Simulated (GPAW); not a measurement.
SiO:

```xyz
2
Lattice="0.0000 2.4336 2.4336 2.4336 0.0000 2.4336 2.4336 2.4336 0.0000" Properties=species:S:1:pos:R:3 pbc="T T T"
Si    3.6505    3.6505    3.6505
O     0.0000    0.0000    0.0000
```

The cell was built by a generator and needn't be a form met in nature.

```yaml
Program: GPAW 26.7.0
Task: relaxation of cell and atoms
Functional: PBE
Dispersion: D3(BJ)
Potentials_or_basis: GPAW PAW data sets (gpaw-data 1.2.1)
Cutoff: 800 eV
Basis: pw
k_mesh: 9 × 9 × 9
Occupations: fermi-dirac, width 0.05 eV
Spin: no spin polarisation
```

At the start: pressure 6.8 GPa; volume 14.41 Å³/atom.

How do energy, volume and symmetry change on relaxing?

Over 5 steps the energy falls by 12.0 meV/atom and the volume is 14.91 Å³/atom (+3.5 %); space group F-43m (No. 216, to 0.05 Å).

Step by step:
| step | energy change (eV) | largest force (eV/Å) | pressure (GPa) | volume (Å³) |
| --- | --- | --- | --- | --- |
| 1 | 0.0000 | 0.0000 | 6.76 | 28.83 |
| 2 | -0.0142 | 0.0000 | 4.81 | 29.21 |
| 3 | -0.0214 | 0.0000 | -2.31 | 30.20 |
| 4 | -0.0240 | 0.0000 | -0.24 | 29.87 |
| 5 | -0.0240 | 0.0000 | 0.03 | 29.83 |

Final structure:
```yaml
crystal:
  lattice:
    - [0.00000, 2.46152, 2.46152]
    - [2.46152, 0.00000, 2.46152]
    - [2.46152, 2.46152, 0.00000]
  atoms:
    - { symbol: Si, position: [0.75000, 0.75000, 0.75000] }
    - { symbol: O, position: [0.00000, 0.00000, 0.00000] }
```

Caveat: the real-space grid changes only in steps as the cell moves; pairwise dispersion overbinds metals, which lowers pressure and volume.

Cost: the PBE+D3(BJ) cell relaxation behind this (2 atoms in its input) took 66 s of wall time on one thread of Arm Neoverse V1. The host was shared, so the time is rough.
